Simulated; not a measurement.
**AlClH2O2: molecular dynamics**

Purpose: to follow the molecule's vibrations and see whether its bonds hold. The start is relaxed first. Runs: 150 steps of 0.5 fs under a Langevin thermostat at 300 K; 150 steps of 0.5 fs under a Nosé-Hoover thermostat at 1000 K.

All numbers below are computed with an electronic-structure code (RKS PBE0/def2-SVP).

### 1 The starting structure

Bond lengths: Al1–Cl2 2.230 Å, Al1–O3 1.780 Å, O3–H4 1.010 Å, Al1–O5 1.780 Å, O5–H6 1.010 Å. Angles: Cl2–Al1–O3 120.0°, Cl2–Al1–O5 120.0°, O3–Al1–O5 120.0°, Al1–O3–H4 109.5°, Al1–O5–H6 109.5°.

Coordinates:

```xyz
6

Al    0.0000    0.0000    0.0000
Cl    0.0000    0.0000    2.2300
O     1.5415    0.0000   -0.8900
H     1.8414   -0.9519   -1.0449
O    -1.5415    0.0000   -0.8900
H    -2.0512   -0.8467   -0.6815
```

### 2 Preparing the start

input.yaml

```yaml
crystal:
  periodic: [false, false, false]
  atoms:
    - { symbol: Al, position_ang: [0.0, 0.0, 0.0] }
    - { symbol: Cl, position_ang: [0.0, 0.0, 2.23] }
    - { symbol: O, position_ang: [1.5415, 0.0, -0.89] }
    - { symbol: H, position_ang: [1.8414, -0.9519, -1.0449] }
    - { symbol: O, position_ang: [-1.5415, 0.0, -0.89] }
    - { symbol: H, position_ang: [-2.0512, -0.8467, -0.6815] }
basis:
  gaussian: { orbitals: def2-SVP }
hamiltonian:
  xc: pbe0
relax:
  f_tol: 0.02
  max_steps: 40
```

The run is started by

```
dft run input.yaml --threads 1 --pin off --max-ram 2048MiB --backend cpu --events-out ev --progress --plain --runs-dir out
```

The log of the run (excerpt; [...] marks lines left out):

```text
Warning: RAYON_NUM_THREADS=1 ignored (pool sized by the plan → 1); use --threads N
[...]
Functional definition: PBE0
[...]
722 factors; integrals over basis functions are off by at most 3.0e-4 eV
[...]
mean field -23229.51506599 eV, -853.6689331443 hartree, gradient 9.7e-6 eV, S^2 0.000000; 0 other end points of the search recorded, 0 dependent functions left out
[...]
reference -23229.51509271 eV, -853.6689341264 hartree; 24, 24 occupied and 50, 50 virtual orbitals, 722 factors
relax step   1: F+E_penalty+E_count = -23229.51506599 eV  Δ(F+E_penalty+E_count) = +0.000e0 eV  max|allowed force component| = 2.073e0 eV/Å  Δτ_max = 0.0000 Å  (24 SCF iters, accepted)
[...]
relax step   3: F+E_penalty+E_count = -23229.88964934 eV  Δ(F+E_penalty+E_count) = -4.827e-2 eV  max|allowed force component| = 2.217e0 eV/Å  Δτ_max = 0.1985 Å  (29 SCF iters, accepted)
[...]
relax step   5: F+E_penalty+E_count = -23230.13576120 eV  Δ(F+E_penalty+E_count) = -1.092e-1 eV  max|allowed force component| = 4.354e-1 eV/Å  Δτ_max = 0.2000 Å  (29 SCF iters, accepted)
[...]
relax step   7: F+E_penalty+E_count = -23230.18831357 eV  Δ(F+E_penalty+E_count) = -3.862e-2 eV  max|allowed force component| = 1.375e-1 eV/Å  Δτ_max = 0.1917 Å  (29 SCF iters, accepted)
[...]
relax step   9: F+E_penalty+E_count = -23230.23691165 eV  Δ(F+E_penalty+E_count) = -4.035e-2 eV  max|allowed force component| = 2.471e-1 eV/Å  Δτ_max = 0.2000 Å  (28 SCF iters, accepted)
[...]
relax step  10: F+E_penalty+E_count = -23230.24214606 eV  Δ(F+E_penalty+E_count) = -5.234e-3 eV  max|allowed force component| = 2.695e-2 eV/Å  Δτ_max = 0.0332 Å  (23 SCF iters, accepted)
[...]
relax step  11: F+E_penalty+E_count = -23230.24222650 eV  Δ(F+E_penalty+E_count) = -8.044e-5 eV  max|allowed force component| = 6.293e-3 eV/Å  Δτ_max = 0.0059 Å  (22 SCF iters, accepted)
722 factors; integrals over basis functions are off by at most 6.9e-4 eV
mean field -23230.24222650 eV, -853.6956558001 hartree, gradient 8.8e-6 eV, S^2 0.000000; 1 other end points of the search recorded, 0 dependent functions left out
[...]
reference -23230.24225196 eV, -853.6956567359 hartree; 24, 24 occupied and 50, 50 virtual orbitals, 722 factors
Total energy: -23230.24225196 eV, -853.6956567359 hartree
Atom 0 at    -0.028913    -0.289994    -0.107351 Å, force     0.001230    -0.000808     0.001391 eV/Å
Atom 1 at     0.090730    -0.104254     1.980766 Å, force    -0.000226    -0.000370    -0.006293 eV/Å
Atom 2 at     1.362672    -0.398515    -1.055321 Å, force    -0.001565     0.000125     0.002892 eV/Å
Atom 3 at     2.262512    -0.385204    -0.728195 Å, force    -0.001508     0.000472     0.000112 eV/Å
Atom 4 at    -1.520069    -0.336414    -0.895458 Å, force     0.000906     0.000456     0.002025 eV/Å
Atom 5 at    -2.376732    -0.284218    -0.470840 Å, force     0.001162     0.000126    -0.000128 eV/Å
Dipole moment:     0.008830     0.013340     0.152687 e Å
```

Run time: 27 s. Hardware: 1 thread of Arm Neoverse V1, shared host; peak memory 0.14 GiB.

The steps of the relaxation:

| step | energy from step 1 (eV) | largest force component (eV/Å) |
| --- | --- | --- |
| 1 | 0.0000 | 2.0727 |
| 2 | -0.3263 | 1.8558 |
| 3 | -0.3746 | 2.2172 |
| 4 | -0.5115 | 1.2282 |
| 5 | -0.6207 | 0.4354 |
| 6 | -0.6346 | 0.1855 |
| 7 | -0.6732 | 0.1375 |
| 8 | -0.6815 | 0.7866 |
| 9 | -0.7218 | 0.2471 |
| 10 | -0.7271 | 0.0270 |
| 11 | -0.7272 | 0.0063 |

Step 1 is the start.

After: Bond lengths: Al1–Cl2 2.100 Å, Al1–O3 1.687 Å, O3–H4 0.958 Å, Al1–O5 1.687 Å, O5–H6 0.958 Å. Angles: Cl2–Al1–O3 121.2°, Cl2–Al1–O5 121.2°, O3–Al1–O5 117.7°, Al1–O3–H4 125.6°, Al1–O5–H6 125.6°.

### 3 Run 1

150 steps of 0.5 fs under a Langevin thermostat at 300 K, from the relaxed start.

input.yaml

```yaml
crystal:
  periodic: [false, false, false]
  atoms:
    - { symbol: Al, position_ang: [-0.028913, -0.289994, -0.107351] }
    - { symbol: Cl, position_ang: [0.09073, -0.104254, 1.980766] }
    - { symbol: O, position_ang: [1.362672, -0.398515, -1.055321] }
    - { symbol: H, position_ang: [2.262512, -0.385204, -0.728195] }
    - { symbol: O, position_ang: [-1.520069, -0.336414, -0.895458] }
    - { symbol: H, position_ang: [-2.376732, -0.284218, -0.47084] }
basis:
  gaussian: { orbitals: def2-SVP }
hamiltonian:
  xc: pbe0
md:
  timestep: 0.5
  n_steps: 150
  ensemble: nvt_langevin
  temperature: 300.0
  initial_velocities: maxwell_boltzmann
  seed: 768257
  friction: 0.02
```

The run is started by

```
dft run input.yaml --threads 1 --pin off --max-ram 2048MiB --backend cpu --events-out ev --progress --plain --runs-dir out
```

The log of the run (excerpt; [...] marks lines left out):

```text
Warning: RAYON_NUM_THREADS=1 ignored (pool sized by the plan → 1); use --threads N
[...]
Functional definition: PBE0
[...]
724 factors; integrals over basis functions are off by at most 3.8e-4 eV
[...]
mean field -23230.24223336 eV, -853.6956560522 hartree, gradient 3.3e-6 eV, S^2 0.000000; 0 other end points of the search recorded, 0 dependent functions left out
[...]
reference -23230.24225883 eV, -853.6956569881 hartree; 24, 24 occupied and 50, 50 virtual orbitals, 724 factors
md step     0: t =     0.00 fs  T =   250.0 K  F+E_penalty+E_count = -23230.24223336 eV  E_kin = 0.193890 eV  (25 SCF iters)
[...]
md step    19: t =     9.50 fs  T =   191.1 K  F+E_penalty+E_count = -23230.20127649 eV  E_kin = 0.148183 eV  (22 SCF iters)
[...]
md step    38: t =    19.00 fs  T =   132.1 K  F+E_penalty+E_count = -23230.16209950 eV  E_kin = 0.102432 eV  (22 SCF iters)
[...]
md step    57: t =    28.50 fs  T =   245.4 K  F+E_penalty+E_count = -23230.14124854 eV  E_kin = 0.190331 eV  (25 SCF iters)
[...]
md step    74: t =    37.00 fs  T =   258.5 K  F+E_penalty+E_count = -23230.11164657 eV  E_kin = 0.200493 eV  (25 SCF iters)
md step    75: t =    37.50 fs  T =   242.9 K  F+E_penalty+E_count = -23230.11043600 eV  E_kin = 0.188356 eV  (25 SCF iters)
```

### 4 The log goes on: dynamics from the start

The log, continued (excerpt; [...] marks lines left out):

```text
md step    76: t =    38.00 fs  T =   239.4 K  F+E_penalty+E_count = -23230.09717111 eV  E_kin = 0.185699 eV  (25 SCF iters)
[...]
md step    94: t =    47.00 fs  T =   275.7 K  F+E_penalty+E_count = -23230.07797971 eV  E_kin = 0.213791 eV  (24 SCF iters)
[...]
md step   112: t =    56.00 fs  T =   179.2 K  F+E_penalty+E_count = -23230.12413869 eV  E_kin = 0.138943 eV  (22 SCF iters)
[...]
md step   130: t =    65.00 fs  T =   331.9 K  F+E_penalty+E_count = -23230.13608538 eV  E_kin = 0.257387 eV  (24 SCF iters)
[...]
md step   148: t =    74.00 fs  T =   226.0 K  F+E_penalty+E_count = -23230.13654488 eV  E_kin = 0.175260 eV  (24 SCF iters)
[...]
md step   149: t =    74.50 fs  T =   228.0 K  F+E_penalty+E_count = -23230.13630527 eV  E_kin = 0.176817 eV  (24 SCF iters)
[...]
md step   150: t =    75.00 fs  T =   224.1 K  F+E_penalty+E_count = -23230.13326569 eV  E_kin = 0.173825 eV  (24 SCF iters)
Total energy: -23230.13329077 eV, -853.6916524860 hartree
Atom 0 at    -0.161058    -0.404327    -0.262448 Å, force     0.475331    -0.064839     0.185693 eV/Å
Atom 1 at     0.335837    -0.189609     1.788340 Å, force    -0.309303     0.003221    -0.124364 eV/Å
Atom 2 at     1.271785    -0.487985    -1.196411 Å, force    -0.848192    -0.016827    -0.154273 eV/Å
Atom 3 at     2.067268    -0.478160    -0.664992 Å, force     0.294915     0.017563     0.045934 eV/Å
Atom 4 at    -1.760585    -0.531331    -0.823265 Å, force     1.029117     0.019350    -0.368730 eV/Å
Atom 5 at    -2.492932    -0.461597    -0.227939 Å, force    -0.641868     0.041532     0.415740 eV/Å
Dipole moment:    -0.132054     0.026869     0.166128 e Å
```

Wall time 5.3 min (1 thread of Arm Neoverse V1, shared host); peak memory 0.13 GiB.

### 5 What the atoms did

One step in 8; energies are changes from step 0:

```
time (fs)  T (K)  potential energy change (meV/atom)
      0.0    250                                 0.0
      4.0    224                                 1.7
      8.0    206                                 5.2
     12.0    176                                 8.0
     16.0    232                                 8.1
     20.0    168                                10.6
     24.0    249                                14.3
     28.0    217                                17.5
     32.0    238                                25.4
     36.0    184                                28.0
     40.0    203                                28.6
     44.0    242                                28.9
     48.0    246                                28.4
     52.0    255                                24.4
     56.0    179                                19.7
     60.0    220                                20.3
     64.0    294                                18.5
     68.0    261                                17.9
     72.0    262                                19.1
     75.0    224                                18.2
```

time (fs), T (K) and a bar:
```
      0.0        250 ##################
      3.5        226 ###############
      6.5        190 ##########
     10.0        156 #####
     13.0        184 #########
     16.5        223 ###############
     19.5        119 
     23.0        153 #####
     26.0        168 #######
     29.5        221 ##############
     32.5        277 ######################
     36.0        184 #########
     39.0        196 ###########
     42.5        242 #################
     45.5        324 #############################
     49.0        322 #############################
     52.0        255 ###################
     55.5        205 ############
     58.5        316 ############################
     62.0        300 ##########################
     65.0        332 ##############################
     68.5        249 ##################
     71.5        254 ###################
     75.0        224 ###############
```

### 6 Snapshots as a file

Positions (Å) and forces (eV/Å):

```xyz
6
time_fs=9.5 T=191 dE=0.0410
Al   -0.055   -0.268   -0.114    0.242   -0.100    0.780
Cl    0.125   -0.076    1.962   -0.085    0.092    0.173
O     1.322   -0.439   -1.018    0.338   -0.027   -0.707
H     2.228   -0.379   -0.745    0.410    0.013    0.124
O    -1.519   -0.396   -0.883   -0.965    0.048   -0.260
H    -2.375   -0.323   -0.454    0.060   -0.026   -0.111
6
time_fs=19.0 T=132 dE=0.0801
Al   -0.081   -0.245   -0.114    0.796   -0.434    0.162
Cl    0.161   -0.066    1.952   -0.144    0.178    0.234
O     1.313   -0.475   -1.023   -1.769   -0.017   -0.653
H     2.214   -0.392   -0.825    1.692    0.156    0.458
O    -1.553   -0.459   -0.871   -0.258    0.117   -0.293
H    -2.406   -0.297   -0.481   -0.316    0.001    0.091
6
time_fs=28.0 T=217 dE=0.1051
Al   -0.094   -0.233   -0.127    0.252   -0.748   -0.191
Cl    0.196   -0.069    1.950   -0.214    0.203   -0.035
O     1.302   -0.491   -1.047   -1.548    0.069   -0.363
H     2.216   -0.369   -0.887    1.105    0.155    0.325
O    -1.604   -0.513   -0.874    0.219    0.467    0.353
H    -2.443   -0.231   -0.494    0.185   -0.147   -0.088
6
time_fs=37.5 T=243 dE=0.1318
Al   -0.109   -0.234   -0.150   -0.609   -0.719    0.396
Cl    0.238   -0.089    1.933   -0.287    0.215   -0.216
O     1.252   -0.495   -1.072    0.963    0.288   -0.534
H     2.179   -0.285   -0.895   -0.561   -0.171   -0.038
O    -1.636   -0.534   -0.879    0.015    0.684    0.732
H    -2.448   -0.244   -0.429    0.479   -0.298   -0.340
6
time_fs=47.0 T=276 dE=0.1643
Al   -0.146   -0.267   -0.157    0.590   -0.440    0.595
Cl    0.257   -0.120    1.893   -0.260    0.222    0.235
O     1.219   -0.489   -1.088    2.339    0.676   -0.228
H     2.149   -0.228   -0.836   -1.858   -0.578   -0.454
O    -1.641   -0.540   -0.847   -1.514    0.352    0.493
H    -2.453   -0.394   -0.320    0.703   -0.233   -0.641
6
time_fs=56.0 T=179 dE=0.1181
Al   -0.163   -0.296   -0.165    0.680   -0.495   -0.456
Cl    0.268   -0.148    1.845   -0.120    0.219    0.847
O     1.220   -0.479   -1.124    1.342    0.420    0.175
H     2.144   -0.323   -0.800   -1.593   -0.272   -0.486
O    -1.693   -0.537   -0.815   -0.589    0.122    0.200
H    -2.494   -0.553   -0.276    0.280    0.005   -0.280
6
time_fs=65.5 T=348 dE=0.1002
Al   -0.154   -0.348   -0.205   -0.341   -0.406   -0.559
Cl    0.302   -0.159    1.806   -0.129    0.149    0.689
O     1.244   -0.488   -1.156    0.691    0.070    0.214
H     2.115   -0.471   -0.704   -0.970   -0.001   -0.530
O    -1.743   -0.543   -0.815    0.646    0.171    0.255
H    -2.527   -0.543   -0.259    0.103    0.017   -0.069
6
time_fs=75.0 T=224 dE=0.1090
Al   -0.161   -0.404   -0.262    0.475   -0.065    0.186
Cl    0.336   -0.190    1.788   -0.309    0.003   -0.124
O     1.272   -0.488   -1.196   -0.848   -0.017   -0.154
H     2.067   -0.478   -0.665    0.295    0.018    0.046
O    -1.761   -0.531   -0.823    1.029    0.019   -0.369
H    -2.493   -0.462   -0.228   -0.642    0.042    0.416
```

On run 1: Against a set 300 K the second half averages 265 K with a spread of 42 K. The bonding pattern survives the run.

(Continued in part 2 of 2.)
